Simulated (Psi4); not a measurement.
# AlClF2 (SMILES [F][Al]([F])[Cl]) at PBE/def2-TZVPPD (density fitting, sweep point 5), part 2 of 2

Psi4 1.11.

### 3 The triplet

Input file input.inp:

```
memory 1600 MB

molecule m {
  0 3
  F      0.997200     0.721760     1.149640
  Al     0.069280    -0.050750     0.053570
  F      0.273490    -1.653820    -0.164660
  Cl    -1.339980     0.982810    -1.038560
  symmetry c1
}

set basis def2-TZVPPD
set reference uks
set puream true
set scf_type df
set dft_radial_points 99
set dft_spherical_points 590
set maxiter 100

e_tot, wfn = energy('pbe', return_wfn=True)
print_variables()
```

Command:

```sh
$ psi4 -i input.inp -o input.out -n 1
```

input.out:

```text
Psi4 1.11 release

   => Loading Basis Set <=

    Name: DEF2-TZVPPD
    Role: ORBITAL
    Keyword: BASIS

         ---------------------------------------------------------
                                   SCF
                              UKS Reference
                        1 Threads,   1525 MiB Core
         ---------------------------------------------------------

  ==> Geometry <==

    Molecular point group: c1
    Full point group: C1

    Geometry (in Angstrom), charge = 0, multiplicity = 3:

       Center              X                  Y                   Z               Mass
    ------------   -----------------  -----------------  -----------------  -----------------
         F            1.205782149638     0.568771484575     1.311313402289    18.998403162730
         AL           0.277862149638    -0.203738515425     0.215243402289    26.981538530000
         F            0.482072149638    -1.806808515425    -0.002986597711    18.998403162730
         CL          -1.131397850362     0.829821484575    -0.876886597711    34.968852682000

  Running in c1 symmetry.

  Rotational constants: A =      0.22479  B =      0.10665  C =      0.07233 [cm^-1]
  Rotational constants: A =   6739.13738  B =   3197.27970  C =   2168.47854 [MHz]
  Nuclear repulsion =  198.347935170660406

  Charge       = 0
  Multiplicity = 3
  Electrons    = 48
  Nalpha       = 25
  Nbeta        = 23

  ==> Algorithm <==

  SCF Algorithm Type is DF.
  DIIS enabled.
  MOM disabled.
  Fractional occupation disabled.
  Guess Type is SAD.
  Energy threshold   = 1.00e-06
  Density threshold  = 1.00e-06
  Integral threshold = 1.00e-12

  ==> Primary Basis <==

  Basis Set: DEF2-TZVPPD
    Blend: DEF2-TZVPPD
    Number of shells: 61
    Number of basis functions: 179
    Number of Cartesian functions: 205
    Spherical Harmonics?: true
    Max angular momentum: 3

  ==> DFT Potential <==

   => LibXC <=

    Version 7.1.2

   => Composite Functional: PBE <=

    PBE GGA Exchange-Correlation Functional

    Deriv               =              1
    GGA                 =           TRUE
    Meta                =          FALSE

    Exchange Hybrid     =          FALSE
    MP2 Hybrid          =          FALSE

   => Exchange Functionals <=

    1.0000     XC_GGA_X_PBE

   => Correlation Functionals <=

    1.0000     XC_GGA_C_PBE

   => LibXC Density Thresholds  <==

    XC_GGA_C_PBE:  1.00E-12
    XC_GGA_X_PBE:  1.00E-15

   => Molecular Quadrature <=

    Radial Scheme          =       TREUTLER
    Pruning Scheme         =           NONE
    Nuclear Scheme         =       TREUTLER

    Blocking Scheme        =         OCTREE
    BS radius alpha        =              1
    Pruning alpha          =              1
    Radial Points          =             99
    Spherical Points       =            590
    Total Points           =         226691
    Total Blocks           =           1729
    Max Points             =            256
    Max Functions          =            169
    Weights Tolerance      =       1.00E-15

   => Loading Basis Set <=

    Name: (DEF2-TZVPPD AUX)
    Role: JKFIT
    Keyword: DF_BASIS_SCF

  ==> Integral Setup <==

  DFHelper Memory: AOs need 0.101 GiB; user supplied 0.275 GiB.
  SCF_SUBTYPE=INCORE selected. In-core MEM_DF algorithm will be used.
  Using in-core AOs.

  ==> MemDFJK: Density-Fitted J/K Matrices <==

    J tasked:                   Yes
    K tasked:                    No
    wK tasked:                   No
    Memory [MiB]:               282
    Algorithm:                 Core
    Schwarz Cutoff:           1E-12
    Mask sparsity (%):       4.5754
    Fitting Condition:        1E-10

   => Auxiliary Basis Set <=

  Basis Set: (DEF2-TZVPPD AUX)
    Blend: DEF2-UNIVERSAL-JKFIT
    Number of shells: 126
    Number of basis functions: 410
    Number of Cartesian functions: 496
    Spherical Harmonics?: true
    Max angular momentum: 4

  Cached 100.0% of DFT collocation blocks in 0.842 [GiB].

  Minimum eigenvalue in the overlap matrix is 5.1871685518E-04.
  Reciprocal condition number of the overlap matrix is 7.5216423033E-05.
    Using symmetric orthogonalization.

  ==> Pre-Iterations <==

  SCF Guess: Superposition of Atomic Densities via on-the-fly atomic UHF (no occupation information).

   -------------------------
    Irrep   Nso     Nmo
   -------------------------
     A        179     179
   -------------------------
    Total     179     179
   -------------------------

  ==> Iterations <==

                           Total Energy        Delta E     RMS |[F,P]|

   @DF-UKS iter SAD:  -901.60149414580246   -9.01601e+02   0.00000e+00
   @DF-UKS iter   1:  -901.61682335692853   -1.53292e-02   4.92850e-03 ADIIS/DIIS
   @DF-UKS iter   2:  -898.25213939462606    3.36468e+00   1.65965e-02 ADIIS/DIIS
   @DF-UKS iter   3:  -901.81517132053875   -3.56303e+00   2.50501e-03 ADIIS/DIIS
   @DF-UKS iter   4:  -901.84434213241582   -2.91708e-02   1.57399e-03 ADIIS/DIIS
   @DF-UKS iter   5:  -901.86635912526867   -2.20170e-02   1.39184e-03 ADIIS/DIIS
   @DF-UKS iter   6:  -901.90579351696135   -3.94344e-02   2.10645e-04 ADIIS/DIIS
   @DF-UKS iter   7:  -901.90660445132016   -8.10934e-04   4.15630e-05 DIIS
   @DF-UKS iter   8:  -901.90655794349266    4.65078e-05   5.89000e-05 DIIS
   @DF-UKS iter   9:  -901.90662305785042   -6.51144e-05   1.99270e-05 DIIS
   @DF-UKS iter  10:  -901.90662411268795   -1.05484e-06   1.95936e-05 DIIS
   @DF-UKS iter  11:  -901.90663069039317   -6.57771e-06   2.85804e-06 DIIS
   @DF-UKS iter  12:  -901.90663086538757   -1.74994e-07   5.59767e-07 DIIS
  Energy and wave function converged.

  ==> Post-Iterations <==

   Electrons on quadrature grid:
      Nalpha   =   25.0000006311 ; deviation = 6.311e-07
      Nbeta    =   23.0000006340 ; deviation = 6.340e-07
      Ntotal   =   48.0000012651 ; deviation = 1.265e-06

   @Spin Contamination Metric:   3.056142084E-03
   @S^2 Expected:                2.000000000E+00
   @S^2 Observed:                2.003056142E+00
   @S   Expected:                1.000000000E+00
   @S   Observed:                1.000000000E+00

    Orbital Energies [Eh]
    ---------------------

    Alpha Occupied:

       1A   -100.765384     2A    -55.413075     3A    -24.277303
       4A    -24.277299     5A     -9.279832     6A     -7.105682
       7A     -7.094605     8A     -7.091451     9A     -3.973769
      10A     -2.577027    11A     -2.576393    12A     -2.574799
      13A     -1.100355    14A     -1.092785    15A     -0.851394
      16A     -0.474681    17A     -0.434558    18A     -0.434402
      19A     -0.415377    20A     -0.408683    21A     -0.403742
      22A     -0.393973    23A     -0.387513    24A     -0.383353
      25A     -0.116954

    Alpha Virtual:

      26A     -0.079012    27A     -0.014384    28A     -0.005938
      29A      0.009082    30A      0.015279    31A      0.017457
      32A      0.034743    33A      0.036630    34A      0.041541
      35A      0.064309    36A      0.067939    37A      0.087030
      38A      0.107075    39A      0.119799    40A      0.123138
      41A      0.128813    42A      0.139165    43A      0.154653
      44A      0.157610    45A      0.163749    46A      0.165503
      47A      0.183212    48A      0.195984    49A      0.217832
      50A      0.222600    51A      0.250105    52A      0.253357
      53A      0.254899    54A      0.257905    55A      0.273679
      56A      0.316594    57A      0.338219    58A      0.358441
      59A      0.401749    60A      0.418093    61A      0.443871
      62A      0.470107    63A      0.475674    64A      0.478587
      65A      0.483384    66A      0.492639    67A      0.533204
      68A      0.546507    69A      0.561802    70A      0.568453
      71A      0.596862    72A      0.600026    73A      0.601400
      74A      0.609636    75A      0.641674    76A      0.648047
      77A      0.675721    78A      0.714009    79A      0.745150
      80A      0.745541    81A      0.748567    82A      0.787750
      83A      0.821315    84A      0.829218    85A      0.833018
      86A      0.936471    87A      0.954825    88A      0.962179
      89A      0.990424    90A      1.019214    91A      1.033258
      92A      1.040380    93A      1.075182    94A      1.098465
      95A      1.129943    96A      1.201926    97A      1.219898
      98A      1.283767    99A      1.420454   100A      1.738831
     101A      1.744748   102A      1.788995   103A      1.808757
     104A      1.831145   105A      1.879753   106A      1.886001
     107A      1.930660   108A      1.968623   109A      2.003640
     110A      2.106584   111A      2.136470   112A      2.149540
     113A      2.166525   114A      2.197888   115A      2.210612
     116A      2.217923   117A      2.245236   118A      2.250047
     119A      2.280048   120A      2.283963   121A      2.310190
     122A      2.331144   123A      2.346269   124A      2.541361
     125A      2.685949   126A      2.768783   127A      2.794561
     128A      3.166755   129A      3.170410   130A      3.199990
     131A      3.278710   132A      3.323689   133A      3.426541
     134A      3.434420   135A      3.553260   136A      3.606787
     137A      3.856627   138A      3.866458   139A      4.097362
     140A      4.156580   141A      6.688357   142A      6.692440
     143A      6.693902   144A      6.697162   145A      6.698248
     146A      6.711690   147A      6.728867   148A      6.743486
     149A      6.771019   150A      6.777015   151A      6.779462
     152A      6.813718   153A      6.830050   154A      6.832170
     155A      7.874860   156A      7.877962   157A      7.941771
     158A      7.957580   159A      7.999456   160A      8.154053
     161A      8.264683   162A      8.268005   163A      8.280687
     164A      8.312423   165A      8.344319   166A      8.387842
     167A      8.402665   168A      8.553979   169A      8.635591
     170A      8.929683   171A      9.115888   172A      9.561602
     173A      9.680772   174A     10.512246   175A     10.599296
     176A     10.945298   177A     24.901827   178A     56.619139
     179A     56.690408

    Beta Occupied:

       1A   -100.760592     2A    -55.411901     3A    -24.270816
       4A    -24.270812     5A     -9.275389     6A     -7.094417
       7A     -7.090418     8A     -7.088549     9A     -3.971409
      10A     -2.574464    11A     -2.573494    12A     -2.572924
      13A     -1.085908    14A     -1.078293    15A     -0.823501
      16A     -0.461494    17A     -0.420925    18A     -0.418844
      19A     -0.394158    20A     -0.386378    21A     -0.381038
      22A     -0.380920    23A     -0.372658

    Beta Virtual:

      24A     -0.359027    25A     -0.079063    26A     -0.035435
      27A      0.005076    28A      0.012337    29A      0.030479
      30A      0.034357    31A      0.037414    32A      0.051582
      33A      0.056967    34A      0.061611    35A      0.083498
      36A      0.085104    37A      0.105321    38A      0.129526
      39A      0.135876    40A      0.141804    41A      0.144991
      42A      0.158485    43A      0.175620    44A      0.175835
      45A      0.181909    46A      0.184129    47A      0.202488
      48A      0.213592    49A      0.232231    50A      0.258490
      51A      0.266988    52A      0.275263    53A      0.280389
      54A      0.281251    55A      0.294523    56A      0.330072
      57A      0.356079    58A      0.371595    59A      0.419805
      60A      0.427886    61A      0.465424    62A      0.488351
      63A      0.495543    64A      0.496156    65A      0.498644
      66A      0.516142    67A      0.541098    68A      0.562873
      69A      0.579629    70A      0.583046    71A      0.609708
      72A      0.613128    73A      0.618492    74A      0.621223
      75A      0.656296    76A      0.663700    77A      0.690488
      78A      0.723104    79A      0.761150    80A      0.769251
      81A      0.773234    82A      0.810629    83A      0.846585
      84A      0.853160    85A      0.858888    86A      0.961901
      87A      0.977635    88A      0.981010    89A      1.005373
      90A      1.037552    91A      1.051777    92A      1.054912
      93A      1.088043    94A      1.112867    95A      1.143732
      96A      1.215008    97A      1.231939    98A      1.294399
      99A      1.433807   100A      1.770442   101A      1.771475
     102A      1.797592   103A      1.838627   104A      1.843428
     105A      1.914022   106A      1.924814   107A      1.953801
     108A      1.994313   109A      2.032873   110A      2.123469
     111A      2.145983   112A      2.165148   113A      2.178074
     114A      2.215966   115A      2.222718   116A      2.254515
     117A      2.255569   118A      2.259977   119A      2.291697
     120A      2.295293   121A      2.325031   122A      2.339642
     123A      2.358149   124A      2.550776   125A      2.694725
     126A      2.778886   127A      2.815630   128A      3.177779
     129A      3.195405   130A      3.211483   131A      3.289156
     132A      3.332991   133A      3.445886   134A      3.454202
     135A      3.561975   136A      3.615843   137A      3.870561
     138A      3.878036   139A      4.112126   140A      4.172333
     141A      6.701389   142A      6.706195   143A      6.711037
     144A      6.712802   145A      6.712870   146A      6.727676
     147A      6.747611   148A      6.755494   149A      6.779743
     150A      6.781585   151A      6.783921   152A      6.819942
     153A      6.848533   154A      6.849954   155A      7.889655
     156A      7.889923   157A      7.944665   158A      7.971029
     159A      8.005240   160A      8.169827   161A      8.286429
     162A      8.290769   163A      8.302167   164A      8.329676
     165A      8.352569   166A      8.410906   167A      8.411368
     168A      8.574273   169A      8.653998   170A      8.941355
     171A      9.124011   172A      9.565157   173A      9.685116
     174A     10.517705   175A     10.625606   176A     10.954205
     177A     24.911185   178A     56.626664   179A     56.697979

    Final Occupation by Irrep:
              A
    DOCC [    23 ]
    SOCC [     2 ]
    NA   [    25 ]
    NB   [    23 ]

  @DF-UKS Final Energy:  -901.90663086538757

   => Energetics <=

    Nuclear Repulsion Energy =            198.3479351706604064
    One-Electron Energy =               -1645.6507409054256641
    Two-Electron Energy =                 612.7625619205591647
    DFT Exchange-Correlation Energy =     -67.3663870511813343
    Empirical Dispersion Energy =           0.0000000000000000
    VV10 Nonlocal Energy =                  0.0000000000000000
    Total Energy =                       -901.9066308653875694

  UHF NO Occupations:
  HONO-2 :   23  A 1.9994965
  HONO-1 :   24  A 1.0000000
  HONO-0 :   25  A 1.0000000
  LUNO+0 :   26  A 0.0005035
  LUNO+1 :   27  A 0.0003606
  LUNO+2 :   28  A 0.0003024
  LUNO+3 :   29  A 0.0001209

Computation Completed

Properties will be evaluated at   0.000000,   0.000000,   0.000000 [a0]

Properties computed using the SCF density matrix

 Multipole Moments:

 ------------------------------------------------------------------------------------
     Multipole            Electronic (a.u.)      Nuclear  (a.u.)        Total (a.u.)
 ------------------------------------------------------------------------------------

 L = 1.  Multiply by 2.5417464519 to convert [e a0] to [Debye]
 Dipole X            :          0.0979182           -0.8142203           -0.7163021
 Dipole Y            :         -0.0719606            0.5972125            0.5252519
 Dipole Z            :          0.0761456           -0.6311056           -0.5549600
 Magnitude           :                                                    1.0473580

 ------------------------------------------------------------------------------------

	total time  =         37 seconds =       0.62 minutes

  Variable Map:
  ----------------------------------------------------------------------------
  "CURRENT ENERGY"              =>    -901.906630865388
  "CURRENT REFERENCE ENERGY"    =>    -901.906630865388
  "DD SOLVATION ENERGY"         =>       0.000000000000
  "DFT FUNCTIONAL TOTAL ENERGY" =>    -901.906630865388
  "DFT TOTAL ENERGY"            =>    -901.906630865388
  "DFT VV10 ENERGY"             =>       0.000000000000
  "DFT XC ENERGY"               =>     -67.366387051181
  "GRID ELECTRONS ALPHA"        =>      25.000000631070
  "GRID ELECTRONS BETA"         =>      23.000000634048
  "GRID ELECTRONS TOTAL"        =>      48.000001265118
  "NUCLEAR REPULSION ENERGY"    =>     198.347935170660
  "ONE-ELECTRON ENERGY"         =>   -1645.650740905426
  "PCM POLARIZATION ENERGY"     =>       0.000000000000
  "PE ENERGY"                   =>       0.000000000000
  "SCF ITERATION ENERGY"        =>    -901.906630865388
  "SCF ITERATIONS"              =>      12.000000000000
  "SCF TOTAL ENERGY"            =>    -901.906630865388
  "TWO-ELECTRON ENERGY"         =>     612.762561920559
  "XC GRID RADIAL POINTS"       =>      99.000000000000
  "XC GRID SPHERICAL POINTS"    =>     590.000000000000
  "XC GRID TOTAL POINTS"        =>  226691.000000000000

  Array Variable Map:
  ----------------------------------------------------------------------------
  "CURRENT DIPOLE"              =>      -0.716302067353 ... -0.554959996162 1 by 3
  "SCF DIPOLE"                  =>      -0.716302067353 ... -0.554959996162 1 by 3
  "SCF TOTAL ENERGIES"          =>    -901.601494145802 ... -901.906630865388 1 by 13

    Psi4 run time: 0:00:37.29
```

Wall time 40 s (1 thread of Intel Xeon Platinum 8259CL at 2.50GHz (Skylake/Cascade Lake), shared host); peak memory 1.2 GiB.

### 4 Outcome

The summary covers parts 1 to 2.

Level: PBE/def2-TZVPPD (density fitting, sweep point 5).

```
                                        quantity          value
                           singlet: total energy  -902.14203 Eh
                          singlet: dipole moment         0.49 D
                            singlet: HOMO energy       -8.53 eV
                            singlet: LUMO energy       -2.43 eV
                          singlet: HOMO–LUMO gap        6.10 eV
                           triplet: total energy  -901.90663 Eh
                          triplet: dipole moment         2.66 D
     triplet: HOMO energy (highest over α and β)       -3.18 eV
                                   triplet: ⟨S²⟩          2.003
vertical energy of the triplet above the singlet       6.406 eV
```

**Reading.** At this shape the triplet lies 6.41 eV (148 kcal/mol) above the singlet.
